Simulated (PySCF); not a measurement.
# How the numerical set-up moves the result for Tl⁻ (triplet), part 3 of 3

PySCF 2.14.0; each run moves one setting of the base script, with the edits that it forces.

### 7 Jorge-tzp-dkh (core potential off, X2C on)

Run 5 changes basis set: sbkjc → jorge-tzp-dkh; core potential: on → off; spin-free X2C: off → on. The core potential changes with it: totals don't compare.

The input, input.py:

```python
from pyscf import gto, dft

mol = gto.M(
    atom='Tl 0 0 0',
    basis='jorge-tzp-dkh',
    charge=-1,
    spin=2,
    symmetry=True,
    verbose=4,
)
mf = dft.UKS(mol, xc='bhandhlyp')
mf = mf.sfx2c1e()
mf.kernel()
mf.analyze()
print('orbital energies (hartree):', [e[max(0, n-3):n+3].round(4) for e, n in zip(mf.mo_energy, mol.nelec)])
```

The run is started by

```console
$ OMP_NUM_THREADS=1 python input.py
```

The log of the run:

```text
[lines on the frontier levels of each cycle are left out]
[... 18 set-up lines left out, the same as in an earlier log ...]
num. orbitals of irrep s+0 = 9
num. orbitals of irrep p-1 = 8
num. orbitals of irrep p+0 = 8
num. orbitals of irrep p+1 = 8
num. orbitals of irrep d-2 = 5
num. orbitals of irrep d-1 = 5
num. orbitals of irrep d+0 = 5
num. orbitals of irrep d+1 = 5
num. orbitals of irrep d+2 = 5
[... 7 set-up lines left out, the same as in an earlier log ...]
num. orbitals of irrep g-4 = 1
num. orbitals of irrep g-3 = 1
num. orbitals of irrep g-2 = 1
num. orbitals of irrep g-1 = 1
num. orbitals of irrep g+0 = 1
num. orbitals of irrep g+1 = 1
num. orbitals of irrep g+2 = 1
num. orbitals of irrep g+3 = 1
num. orbitals of irrep g+4 = 1
number of shells = 26
number of NR pGTOs = 173
number of NR cGTOs = 88
basis = jorge-tzp-dkh
[... 36 set-up lines left out, the same as in an earlier log ...]
    82 free electrons in irreps s+0 p-1 p+0 p+1 d-2 d-1 d+0 d+1 d+2 f-3 f-2 f-1 f+0 f+1 f+2 f+3 g-4 g-3 g-2 g-1 g+0 g+1 g+2 g+3 g+4
[... 2 set-up lines left out, the same as in an earlier log ...]
init E= -20228.7602771345

cycle= 1 E= -20237.0573457818  delta_E= -8.3  |g|= 0.621  |ddm|= 1.84
cycle= 2 E= -20237.0650300167  delta_E= -0.00768  |g|= 0.198  |ddm|= 0.529
cycle= 3 E= -20237.0662151262  delta_E= -0.00119  |g|= 0.0857  |ddm|= 0.0973
cycle= 4 E= -20237.0665208388  delta_E= -0.000306  |g|= 0.0131  |ddm|= 0.0386
cycle= 5 E= -20237.0665425374  delta_E= -2.17e-05  |g|= 0.000273  |ddm|= 0.0107
cycle= 6 E= -20237.0665426429  delta_E= -1.06e-07  |g|= 4.91e-05  |ddm|= 0.00187
cycle= 7 E= -20237.0665426452  delta_E= -2.28e-09  |g|= 3.57e-06  |ddm|= 0.000353
cycle= 8 E= -20237.0665426452  delta_E= -1.09e-11  |g|= 3.68e-07  |ddm|= 5.82e-06
Extra cycle  E= -20237.0665426452  delta_E= 3.64e-12  |g|= 9.8e-08  |ddm|= 4.47e-07
converged SCF energy = -20237.0665426452  <S^2> = 2.0002043  2S+1 = 3.0001362
**** SCF Summaries ****
Total Energy =                      -20237.066542645217851
Nuclear Repulsion Energy =               0.000000000000000
One-electron Energy =               -27722.091688398879342
Two-electron Energy =                 7485.025145753661491
Two-electron Coulomb Energy =         7870.948395729355980
DFT Exchange-Correlation Energy =     -385.923249975694262
TODO: total wave-function symmetry for SO3
alpha occupancy for each irrep:    s+0  p-1  p+0  p+1  d-2  d-1  d+0  d+1  d+2  f-3  f-2  f-1  f+0  f+1  f+2  f+3  g-4  g-3  g-2  g-1  g+0  g+1  g+2  g+3  g+4
                                    12    0    0    0    0    0    0    0    0    0    0    0    0    0    0    0    0    0    0    0    0    0    0    0    0
beta  occupancy for each irrep:    s+0  p-1  p+0  p+1  d-2  d-1  d+0  d+1  d+2  f-3  f-2  f-1  f+0  f+1  f+2  f+3  g-4  g-3  g-2  g-1  g+0  g+1  g+2  g+3  g+4
                                    12    0    0    0    0    0    0    0    0    0    0    0    0    0    0    0    0    0    0    0    0    0    0    0    0
**** MO energy ****
alpha MO #1 (s+0 #1), energy= -3149.37150627343 occ= 1
alpha MO #2 (s+0 #2), energy= -560.791770106711 occ= 1
alpha MO #3 (p+1 #1), energy= -486.883292525091 occ= 1
alpha MO #4 (p-1 #1), energy= -486.88318884071 occ= 1
alpha MO #5 (p+0 #1), energy= -486.883153685307 occ= 1
alpha MO #6 (s+0 #3), energy= -134.638908058384 occ= 1
alpha MO #7 (p+1 #2), energy= -113.026875314676 occ= 1
alpha MO #8 (p-1 #2), energy= -113.025980154431 occ= 1
alpha MO #9 (p+0 #2), energy= -113.025893479204 occ= 1
alpha MO #10 (d+2 #1), energy= -88.7374288064059 occ= 1
alpha MO #11 (d-2 #1), energy= -88.7374283895206 occ= 1
alpha MO #12 (d+1 #1), energy= -88.7373805536999 occ= 1
alpha MO #13 (d+0 #1), energy= -88.7368287456771 occ= 1
alpha MO #14 (d-1 #1), energy= -88.7365765674058 occ= 1
alpha MO #15 (s+0 #4), energy= -30.6005492796803 occ= 1
alpha MO #16 (p+1 #3), energy= -23.3622672931673 occ= 1
alpha MO #17 (p-1 #3), energy= -23.3598434381956 occ= 1
alpha MO #18 (p+0 #3), energy= -23.359743307855 occ= 1
alpha MO #19 (d+2 #2), energy= -14.3296369925448 occ= 1
alpha MO #20 (d-2 #2), energy= -14.3296364096018 occ= 1
alpha MO #21 (d+1 #2), energy= -14.3295816213646 occ= 1
alpha MO #22 (d+0 #2), energy= -14.3280229975696 occ= 1
alpha MO #23 (d-1 #2), energy= -14.3272708352511 occ= 1
alpha MO #24 (s+0 #5), energy= -4.94556724031554 occ= 1
alpha MO #25 (f-3 #1), energy= -4.43607449011075 occ= 1
alpha MO #26 (f+3 #1), energy= -4.43607426035501 occ= 1
alpha MO #27 (f+1 #1), energy= -4.43559507786957 occ= 1
alpha MO #28 (f-2 #1), energy= -4.43502239742251 occ= 1
alpha MO #29 (f+2 #1), energy= -4.43502225093284 occ= 1
alpha MO #30 (f+0 #1), energy= -4.4341805668916 occ= 1
alpha MO #31 (f-1 #1), energy= -4.43318702062227 occ= 1
alpha MO #32 (p+1 #4), energy= -2.90089389396422 occ= 1
alpha MO #33 (p-1 #4), energy= -2.89455985504265 occ= 1
alpha MO #34 (p+0 #4), energy= -2.89449852069106 occ= 1
alpha MO #35 (d-2 #3), energy= -0.469829478184996 occ= 1
alpha MO #36 (d+1 #3), energy= -0.469816953019617 occ= 1
alpha MO #37 (d+2 #3), energy= -0.469797965495047 occ= 1
alpha MO #38 (d+0 #3), energy= -0.464850638098325 occ= 1
alpha MO #39 (d-1 #3), energy= -0.462389659569391 occ= 1
alpha MO #40 (s+0 #6), energy= -0.205003841882066 occ= 1
alpha MO #41 (p+0 #5), energy= 0.0434231350997525 occ= 1
alpha MO #42 (p-1 #5), energy= 0.0434384691773992 occ= 1
alpha MO #43 (p+1 #5), energy= 0.137258885894614 occ= 0
alpha MO #44 (p+0 #6), energy= 0.359521808402171 occ= 0
alpha MO #45 (p-1 #6), energy= 0.359536893322705 occ= 0
alpha MO #46 (p+1 #6), energy= 0.364027004298121 occ= 0
alpha MO #47 (s+0 #7), energy= 1.19884092270294 occ= 0
alpha MO #48 (d-2 #4), energy= 1.91984568717628 occ= 0
alpha MO #49 (d+1 #4), energy= 1.91984918298554 occ= 0
alpha MO #50 (d+2 #4), energy= 1.91994637225716 occ= 0
alpha MO #51 (d+0 #4), energy= 1.92296210701373 occ= 0
alpha MO #52 (d-1 #4), energy= 1.92446655719576 occ= 0
alpha MO #53 (p+1 #7), energy= 2.0079756346974 occ= 0
alpha MO #54 (p+0 #7), energy= 2.01697284381707 occ= 0
alpha MO #55 (p-1 #7), energy= 2.01697305130633 occ= 0
alpha MO #56 (f-3 #2), energy= 2.30125692693564 occ= 0
alpha MO #57 (f+3 #2), energy= 2.30125820168062 occ= 0
alpha MO #58 (f+1 #2), energy= 2.3026934167968 occ= 0
alpha MO #59 (f-2 #2), energy= 2.30482540745414 occ= 0
alpha MO #60 (f+2 #2), energy= 2.30483895797022 occ= 0
alpha MO #61 (f+0 #2), energy= 2.30770437958123 occ= 0
alpha MO #62 (f-1 #2), energy= 2.31127761233613 occ= 0
alpha MO #63 (g-4 #1), energy= 6.55144129550671 occ= 0
alpha MO #64 (g+4 #1), energy= 6.55144129608144 occ= 0
alpha MO #65 (g+1 #1), energy= 6.55313958175799 occ= 0
alpha MO #66 (g-3 #1), energy= 6.55378015528484 occ= 0
alpha MO #67 (g+3 #1), energy= 6.55378017512346 occ= 0
alpha MO #68 (g-2 #1), energy= 6.55545082501781 occ= 0
alpha MO #69 (g+2 #1), energy= 6.55545159112293 occ= 0
alpha MO #70 (g+0 #1), energy= 6.55678828333613 occ= 0
alpha MO #71 (g-1 #1), energy= 6.55976840748263 occ= 0
alpha MO #72 (f-3 #3), energy= 8.00669740552889 occ= 0
alpha MO #73 (f+3 #3), energy= 8.00669845293951 occ= 0
alpha MO #74 (f+1 #3), energy= 8.00760262776554 occ= 0
alpha MO #75 (f-2 #3), energy= 8.00888270276599 occ= 0
alpha MO #76 (f+2 #3), energy= 8.00889216677156 occ= 0
alpha MO #77 (f+0 #3), energy= 8.01064815411541 occ= 0
alpha MO #78 (f-1 #3), energy= 8.01281287676577 occ= 0
alpha MO #79 (p+1 #8), energy= 10.3282578884089 occ= 0
alpha MO #80 (p-1 #8), energy= 10.3352436025875 occ= 0
alpha MO #81 (p+0 #8), energy= 10.3353043845582 occ= 0
alpha MO #82 (s+0 #8), energy= 10.8328106738909 occ= 0
alpha MO #83 (d-2 #5), energy= 12.9726514637152 occ= 0
alpha MO #84 (d+2 #5), energy= 12.9726605035868 occ= 0
alpha MO #85 (d+1 #5), energy= 12.9726907750757 occ= 0
alpha MO #86 (d+0 #5), energy= 12.9754231239849 occ= 0
alpha MO #87 (d-1 #5), energy= 12.9767652750055 occ= 0
alpha MO #88 (s+0 #9), energy= 3196.46310215962 occ= 0
beta  MO #1 (s+0 #1), energy= -3149.37104263533 occ= 1
beta  MO #2 (s+0 #2), energy= -560.791694194475 occ= 1
beta  MO #3 (p+1 #1), energy= -486.883264645456 occ= 1
beta  MO #4 (p-1 #1), energy= -486.882660000347 occ= 1
beta  MO #5 (p+0 #1), energy= -486.882637301508 occ= 1
beta  MO #6 (s+0 #3), energy= -134.638551435889 occ= 1
beta  MO #7 (p+1 #2), energy= -113.026763889877 occ= 1
beta  MO #8 (p-1 #2), energy= -113.025243802929 occ= 1
beta  MO #9 (p+0 #2), energy= -113.02516498572 occ= 1
beta  MO #10 (d-2 #1), energy= -88.7372665183432 occ= 1
beta  MO #11 (d+2 #1), energy= -88.7372663012709 occ= 1
beta  MO #12 (d+1 #1), energy= -88.7372180435156 occ= 1
beta  MO #13 (d+0 #1), energy= -88.7365611502833 occ= 1
beta  MO #14 (d-1 #1), energy= -88.7362570298702 occ= 1
beta  MO #15 (s+0 #4), energy= -30.5998109261882 occ= 1
beta  MO #16 (p+1 #3), energy= -23.3620861440045 occ= 1
beta  MO #17 (p-1 #3), energy= -23.3585263424366 occ= 1
beta  MO #18 (p+0 #3), energy= -23.3584433724865 occ= 1
beta  MO #19 (d-2 #2), energy= -14.3292116929014 occ= 1
beta  MO #20 (d+2 #2), energy= -14.3292111432429 occ= 1
beta  MO #21 (d+1 #2), energy= -14.3291548138438 occ= 1
beta  MO #22 (d+0 #2), energy= -14.3273502604507 occ= 1
beta  MO #23 (d-1 #2), energy= -14.3264766878279 occ= 1
beta  MO #24 (s+0 #5), energy= -4.94315802185929 occ= 1
beta  MO #25 (f-3 #1), energy= -4.43570283782308 occ= 1
beta  MO #26 (f+3 #1), energy= -4.43570257562746 occ= 1
beta  MO #27 (f+1 #1), energy= -4.4351778574744 occ= 1
beta  MO #28 (f-2 #1), energy= -4.4345280634455 occ= 1
beta  MO #29 (f+2 #1), energy= -4.4345276370206 occ= 1
beta  MO #30 (f+0 #1), energy= -4.43358763305196 occ= 1
beta  MO #31 (f-1 #1), energy= -4.43246766311721 occ= 1
beta  MO #32 (p+1 #4), energy= -2.90078915044294 occ= 1
beta  MO #33 (p+0 #4), energy= -2.89113129855077 occ= 1
beta  MO #34 (p-1 #4), energy= -2.89110889893514 occ= 1
beta  MO #35 (d-2 #3), energy= -0.466825388895908 occ= 1
beta  MO #36 (d+2 #3), energy= -0.466820950619509 occ= 1
beta  MO #37 (d+1 #3), energy= -0.466807720945804 occ= 1
beta  MO #38 (d+0 #3), energy= -0.460264832542617 occ= 1
beta  MO #39 (d-1 #3), energy= -0.45700760628945 occ= 1
beta  MO #40 (s+0 #6), energy= -0.159433839308875 occ= 1
beta  MO #41 (p+1 #5), energy= 0.145148920635402 occ= 0
beta  MO #42 (p+0 #5), energy= 0.162387421847303 occ= 0
beta  MO #43 (p-1 #5), energy= 0.162392158583268 occ= 0
beta  MO #44 (p+1 #6), energy= 0.366103979827869 occ= 0
beta  MO #45 (p-1 #6), energy= 0.383522260169196 occ= 0
beta  MO #46 (p+0 #6), energy= 0.383525129737844 occ= 0
beta  MO #47 (s+0 #7), energy= 1.21037372254052 occ= 0
beta  MO #48 (d-2 #4), energy= 1.93079389448007 occ= 0
beta  MO #49 (d+1 #4), energy= 1.93079704218953 occ= 0
beta  MO #50 (d+2 #4), energy= 1.93080592411988 occ= 0
beta  MO #51 (d+0 #4), energy= 1.93944386088115 occ= 0
beta  MO #52 (d-1 #4), energy= 1.94376231675451 occ= 0
beta  MO #53 (p+1 #7), energy= 2.00970105721384 occ= 0
beta  MO #54 (p-1 #7), energy= 2.02700304125214 occ= 0
beta  MO #55 (p+0 #7), energy= 2.02702149349429 occ= 0
beta  MO #56 (f-3 #2), energy= 2.30240054814318 occ= 0
beta  MO #57 (f+3 #2), energy= 2.30240085100697 occ= 0
beta  MO #58 (f+1 #2), energy= 2.30398395288273 occ= 0
beta  MO #59 (f-2 #2), energy= 2.30634963133494 occ= 0
beta  MO #60 (f+2 #2), energy= 2.3063515143711 occ= 0
beta  MO #61 (f+0 #2), energy= 2.30951202361683 occ= 0
beta  MO #62 (f-1 #2), energy= 2.31345873299913 occ= 0
beta  MO #63 (g-4 #1), energy= 6.55143383122834 occ= 0
beta  MO #64 (g+4 #1), energy= 6.55143383180702 occ= 0
beta  MO #65 (g+1 #1), energy= 6.55317863919458 occ= 0
beta  MO #66 (g-3 #1), energy= 6.55385647880222 occ= 0
beta  MO #67 (g+3 #1), energy= 6.5538564853308 occ= 0
beta  MO #68 (g-2 #1), energy= 6.55558691764439 occ= 0
beta  MO #69 (g+2 #1), energy= 6.55558771337213 occ= 0
beta  MO #70 (g+0 #1), energy= 6.55697220210905 occ= 0
beta  MO #71 (g-1 #1), energy= 6.56007328367202 occ= 0
beta  MO #72 (f-3 #3), energy= 8.00869570481307 occ= 0
beta  MO #73 (f+3 #3), energy= 8.00869601235943 occ= 0
beta  MO #74 (f+1 #3), energy= 8.0098275404161 occ= 0
beta  MO #75 (f-2 #3), energy= 8.01147357845234 occ= 0
beta  MO #76 (f+2 #3), energy= 8.01147516849646 occ= 0
beta  MO #77 (f+0 #3), energy= 8.01369918747658 occ= 0
beta  MO #78 (f-1 #3), energy= 8.01645905047119 occ= 0
beta  MO #79 (p+1 #8), energy= 10.3287889869365 occ= 0
beta  MO #80 (p-1 #8), energy= 10.3383896920546 occ= 0
beta  MO #81 (p+0 #8), energy= 10.3384284437816 occ= 0
beta  MO #82 (s+0 #8), energy= 10.835018884919 occ= 0
beta  MO #83 (d-2 #5), energy= 12.9739392179618 occ= 0
beta  MO #84 (d+2 #5), energy= 12.9739410868315 occ= 0
beta  MO #85 (d+1 #5), energy= 12.9739818963031 occ= 0
beta  MO #86 (d+0 #5), energy= 12.9774495775208 occ= 0
beta  MO #87 (d-1 #5), energy= 12.9791613877157 occ= 0
beta  MO #88 (s+0 #9), energy= 3196.46337378212 occ= 0
 ** Mulliken pop alpha/beta on meta-lowdin orthogonal AOs **
 ** Mulliken pop       alpha | beta **
pop of  0 Tl 1s        1.00000 | 1.00000
pop of  0 Tl 2s        0.99974 | 0.99974
pop of  0 Tl 3s        0.99980 | 0.99980
pop of  0 Tl 4s        0.99990 | 0.99990
pop of  0 Tl 5s        0.99995 | 0.99995
pop of  0 Tl 6s        0.99308 | 0.99483
pop of  0 Tl 7s        0.00567 | 0.00416
pop of  0 Tl 8s        0.00032 | 0.00024
pop of  0 Tl 9s        0.00154 | 0.00138
pop of  0 Tl 2px       1.00000 | 1.00000
pop of  0 Tl 2py       1.00000 | 1.00000
pop of  0 Tl 2pz       1.00000 | 1.00000
pop of  0 Tl 3px       1.00000 | 1.00000
pop of  0 Tl 3py       1.00000 | 1.00000
pop of  0 Tl 3pz       1.00000 | 1.00000
pop of  0 Tl 4px       0.99998 | 0.99998
pop of  0 Tl 4py       0.99998 | 0.99998
pop of  0 Tl 4pz       0.99998 | 0.99998
pop of  0 Tl 5px       0.99998 | 0.99998
pop of  0 Tl 5py       0.99997 | 0.99997
pop of  0 Tl 5pz       0.99997 | 0.99997
pop of  0 Tl 6px       0.00000 | 0.00001
pop of  0 Tl 6py       0.96042 | 0.00001
pop of  0 Tl 6pz       0.96043 | 0.00001
pop of  0 Tl 7px       0.00001 | 0.00001
pop of  0 Tl 7py       0.03327 | 0.00001
pop of  0 Tl 7pz       0.03325 | 0.00001
pop of  0 Tl 8px       0.00001 | 0.00001
pop of  0 Tl 8py       0.00633 | 0.00001
pop of  0 Tl 8pz       0.00633 | 0.00001
pop of  0 Tl 9px       0.00002 | 0.00002
pop of  0 Tl 9py       0.00003 | 0.00002
pop of  0 Tl 9pz       0.00003 | 0.00002
pop of  0 Tl 3dxy      0.99999 | 0.99999
pop of  0 Tl 3dyz      0.99999 | 0.99999
pop of  0 Tl 3dz^2     0.99999 | 0.99999
pop of  0 Tl 3dxz      0.99999 | 0.99999
pop of  0 Tl 3dx2-y2    0.99999 | 0.99999
pop of  0 Tl 4dxy      0.99993 | 0.99993
pop of  0 Tl 4dyz      0.99993 | 0.99993
pop of  0 Tl 4dz^2     0.99993 | 0.99993
pop of  0 Tl 4dxz      0.99993 | 0.99993
pop of  0 Tl 4dx2-y2    0.99993 | 0.99993
pop of  0 Tl 5dxy      0.99993 | 0.99993
pop of  0 Tl 5dyz      0.99994 | 0.99992
pop of  0 Tl 5dz^2     0.99993 | 0.99992
pop of  0 Tl 5dxz      0.99993 | 0.99993
pop of  0 Tl 5dx2-y2    0.99993 | 0.99993
pop of  0 Tl 6dxy      0.00001 | 0.00003
pop of  0 Tl 6dyz      0.00001 | 0.00006
pop of  0 Tl 6dz^2     0.00001 | 0.00005
pop of  0 Tl 6dxz      0.00001 | 0.00003
pop of  0 Tl 6dx2-y2    0.00001 | 0.00003
pop of  0 Tl 7dxy      0.00013 | 0.00012
pop of  0 Tl 7dyz      0.00013 | 0.00010
pop of  0 Tl 7dz^2     0.00013 | 0.00011
pop of  0 Tl 7dxz      0.00013 | 0.00012
pop of  0 Tl 7dx2-y2    0.00013 | 0.00012
pop of  0 Tl 4f-3      0.99997 | 0.99997
pop of  0 Tl 4f-2      0.99997 | 0.99997
pop of  0 Tl 4f-1      0.99997 | 0.99997
pop of  0 Tl 4f+0      0.99997 | 0.99997
pop of  0 Tl 4f+1      0.99997 | 0.99997
pop of  0 Tl 4f+2      0.99997 | 0.99997
pop of  0 Tl 4f+3      0.99997 | 0.99997
pop of  0 Tl 5f-3      0.00003 | 0.00003
pop of  0 Tl 5f-2      0.00003 | 0.00003
pop of  0 Tl 5f-1      0.00003 | 0.00003
pop of  0 Tl 5f+0      0.00003 | 0.00003
pop of  0 Tl 5f+1      0.00003 | 0.00003
pop of  0 Tl 5f+2      0.00003 | 0.00003
pop of  0 Tl 5f+3      0.00003 | 0.00003
pop of  0 Tl 6f-3      0.00000 | 0.00000
pop of  0 Tl 6f-2      0.00000 | 0.00000
pop of  0 Tl 6f-1      0.00000 | 0.00000
pop of  0 Tl 6f+0      0.00000 | 0.00000
pop of  0 Tl 6f+1      0.00000 | 0.00000
pop of  0 Tl 6f+2      0.00000 | 0.00000
pop of  0 Tl 6f+3      0.00000 | 0.00000
pop of  0 Tl 5g-4      0.00000 | 0.00000
pop of  0 Tl 5g-3      0.00000 | 0.00000
pop of  0 Tl 5g-2      0.00000 | 0.00000
pop of  0 Tl 5g-1      0.00000 | 0.00000
pop of  0 Tl 5g+0      0.00000 | 0.00000
pop of  0 Tl 5g+1      0.00000 | 0.00000
pop of  0 Tl 5g+2      0.00000 | 0.00000
pop of  0 Tl 5g+3      0.00000 | 0.00000
pop of  0 Tl 5g+4      0.00000 | 0.00000
In total            42.00000 | 40.00000
 ** Mulliken atomic charges   ( Nelec_alpha | Nelec_beta ) **
charge of  0Tl =     -1.00000  (    42.00000     40.00000 )
Dipole moment(X, Y, Z, Debye):  0.00000, -0.00000, -0.00000
orbital energies (hartree): [array([-0.205 ,  0.0434,  0.0434,  0.1373,  0.3595,  0.3595]), array([-0.4603, -0.457 , -0.1594,  0.1451,  0.1624,  0.1624])]
```

It took 5.7 s on 1 thread of Arm Neoverse V1, shared host; peak memory 0.26 GiB.

This run: E(SCF) = -20237.066543 Eh, 8 cycles, ⟨S²⟩ = 2.000.

### 8 Cartesian functions on

Run 6 changes Cartesian functions: off → on.

The input, input.py:

```python
from pyscf import gto, dft

mol = gto.M(
    atom='Tl 0 0 0',
    basis='sbkjc',
    ecp={'Tl': 'sbkjc'},
    charge=-1,
    spin=2,
    symmetry=True,
    cart=True,
    verbose=4,
)
mf = dft.UKS(mol, xc='bhandhlyp')
mf.kernel()
mf.mulliken_pop()
mf.dip_moment()
print('orbital energies (hartree):', [e[max(0, n-3):n+3].round(4) for e, n in zip(mf.mo_energy, mol.nelec)])
```

The run is started by

```console
$ OMP_NUM_THREADS=1 python input.py
```

The log of the run:

```text
[lines on the frontier levels of each cycle are left out]
WARN: This version does not support symmetry SO3 for cartesian GTO basis. Its subgroup D2h is used
[... 10 set-up lines left out, the same as in an earlier log ...]
[INPUT] Cartesian GTO integrals (6d 10f)
[... 4 set-up lines left out, the same as in an earlier log ...]
point group symmetry = SO3, use subgroup D2h
[... 4 set-up lines left out, the same as in an earlier log ...]
num. orbitals of irrep Ag = 13
num. orbitals of irrep B1g = 3
num. orbitals of irrep B2g = 3
num. orbitals of irrep B3g = 3
num. orbitals of irrep B1u = 4
num. orbitals of irrep B2u = 4
num. orbitals of irrep B3u = 4
[... 1 set-up line left out, the same as in an earlier log ...]
number of NR pGTOs = 62
number of NR cGTOs = 34
[... 33 set-up lines left out, the same as in an earlier log ...]
    22 free electrons in irreps Ag B1g B2g B3g B1u B2u B3u
[... 2 set-up lines left out, the same as in an earlier log ...]
init E= -172.696813943336

cycle= 1 E= -163.042955987762  delta_E= 9.65  |g|= 4.32  |ddm|= 5.26
cycle= 2 E= -168.373985328351  delta_E= -5.33  |g|= 3.96  |ddm|= 6.96
cycle= 3 E= -172.117331274991  delta_E= -3.74  |g|= 0.985  |ddm|= 3.68
cycle= 4 E= -172.53386409205  delta_E= -0.417  |g|= 0.0609  |ddm|= 1.56
cycle= 5 E= -172.537731028247  delta_E= -0.00387  |g|= 0.00919  |ddm|= 0.251
cycle= 6 E= -172.537890063045  delta_E= -0.000159  |g|= 0.00142  |ddm|= 0.0702
cycle= 7 E= -172.537894143907  delta_E= -4.08e-06  |g|= 0.000344  |ddm|= 0.0125
cycle= 8 E= -172.53789421631  delta_E= -7.24e-08  |g|= 2.73e-05  |ddm|= 0.00151
cycle= 9 E= -172.53789421664  delta_E= -3.3e-10  |g|= 1.74e-06  |ddm|= 3.82e-05
Extra cycle  E= -172.537894216643  delta_E= -2.1e-12  |g|= 1.24e-06  |ddm|= 6.4e-06
converged SCF energy = -172.537894216643  <S^2> = 2.0030404  2S+1 = 3.0020262
 ** Mulliken pop       alpha | beta **
pop of  0 Tl 5s        1.01787 | 1.01644
pop of  0 Tl 6s       -0.70681 | -0.70496
pop of  0 Tl 7s        0.46635 | 0.41638
pop of  0 Tl 8s       -0.02371 | -0.02452
pop of  0 Tl 5px       0.98944 | 0.98970
pop of  0 Tl 5py       0.98921 | 0.98918
pop of  0 Tl 5pz       0.98921 | 0.98918
pop of  0 Tl 6px       0.00578 | 0.00552
pop of  0 Tl 6py       0.22547 | 0.00504
pop of  0 Tl 6pz       0.22547 | 0.00504
pop of  0 Tl 7px      -0.00015 | -0.00014
pop of  0 Tl 7py       0.77234 | -0.00007
pop of  0 Tl 7pz       0.77234 | -0.00007
pop of  0 Tl 8px       0.00494 | 0.00492
pop of  0 Tl 8py       0.01298 | 0.00584
pop of  0 Tl 8pz       0.01298 | 0.00584
pop of  0 Tl 5dxx      0.46515 | 0.46618
pop of  0 Tl 5dxy      0.66614 | 0.67124
pop of  0 Tl 5dxz      0.66614 | 0.67124
pop of  0 Tl 5dyy      0.45990 | 0.46964
pop of  0 Tl 5dyz      0.66588 | 0.67482
pop of  0 Tl 5dzz      0.45990 | 0.46964
pop of  0 Tl 6dxx      0.35901 | 0.36207
pop of  0 Tl 6dxy      0.25842 | 0.25996
pop of  0 Tl 6dxz      0.25842 | 0.25996
pop of  0 Tl 6dyy      0.34320 | 0.36157
pop of  0 Tl 6dyz      0.25490 | 0.25834
pop of  0 Tl 6dzz      0.34320 | 0.36157
pop of  0 Tl 7dxx      0.25348 | 0.29212
pop of  0 Tl 7dxy      0.07544 | 0.06879
pop of  0 Tl 7dxz      0.07544 | 0.06879
pop of  0 Tl 7dyy      0.28123 | 0.25694
pop of  0 Tl 7dyz      0.07922 | 0.06684
pop of  0 Tl 7dzz      0.28123 | 0.25694
In total            12.00000 | 10.00000
 ** Mulliken atomic charges   ( Nelec_alpha | Nelec_beta ) **
charge of  0Tl =     -1.00000  (    12.00000     10.00000 )

WARN: System has nonzero charge -1; the dipole moment is origin-dependent.
Location of origin: [0. 0. 0.]

Dipole moment(X, Y, Z, Debye):  0.00000,  0.00000,  0.00000
orbital energies (hartree): [array([-0.198 ,  0.0605,  0.0605,  0.1625,  0.3071,  0.4641]), array([-0.4606, -0.4606, -0.1492,  0.1723,  0.1942,  0.1942])]
```

Wall time 1.3 s (1 thread of Arm Neoverse V1, shared host).

This run: E(SCF) = -172.537894 Eh (-0.1701 eV from the base), 9 cycles, ⟨S²⟩ = 2.003.

### 9 Comparison

What follows sums up all 3 parts.

```csv
run,E(SCF) (hartree),from base (eV),cycles,"gap, α spin (eV)",functions
base,-172.531643,0,9,2.73,31
"x2c-tzvpall (core potential off, X2C on)",-20253.132830,not comparable,8,2.58,83
"integration grid (20, 50) (poor choice)",-172.533368,-0.0469,9,2.73,31
integration grid 0,-172.531654,-0.0003,9,2.73,31
integration grid 6,-172.531643,0.0000,9,2.73,31
"jorge-tzp-dkh (core potential off, X2C on)",-20237.066543,not comparable,8,2.56,88
Cartesian functions on,-172.537894,-0.1701,9,2.78,34
```

Wall time on 1 thread of Arm Neoverse V1, shared host, start-up included: base 1.4 s; x2c-tzvpall (core potential off, X2C on) 11 s; integration grid (20, 50) (poor choice) 0.82 s; integration grid 0 0.8 s; integration grid 6 2.4 s; jorge-tzp-dkh (core potential off, X2C on) 5.7 s; Cartesian functions on 1.3 s.

What this shows: The highest filled level of this anion is positive: the basis lacks diffuse functions or the electron is not bound, so these numbers hang on the basis. No change of the SCF energy comes from integration grid 6. The largest comparable shift of the SCF energy, -0.170 eV, comes with the run “Cartesian functions on”. The dearest run is “x2c-tzvpall (core potential off, X2C on)”, at 11 s against 1.4 s. Rows marked «poor choice» come from settings spoiled on purpose.
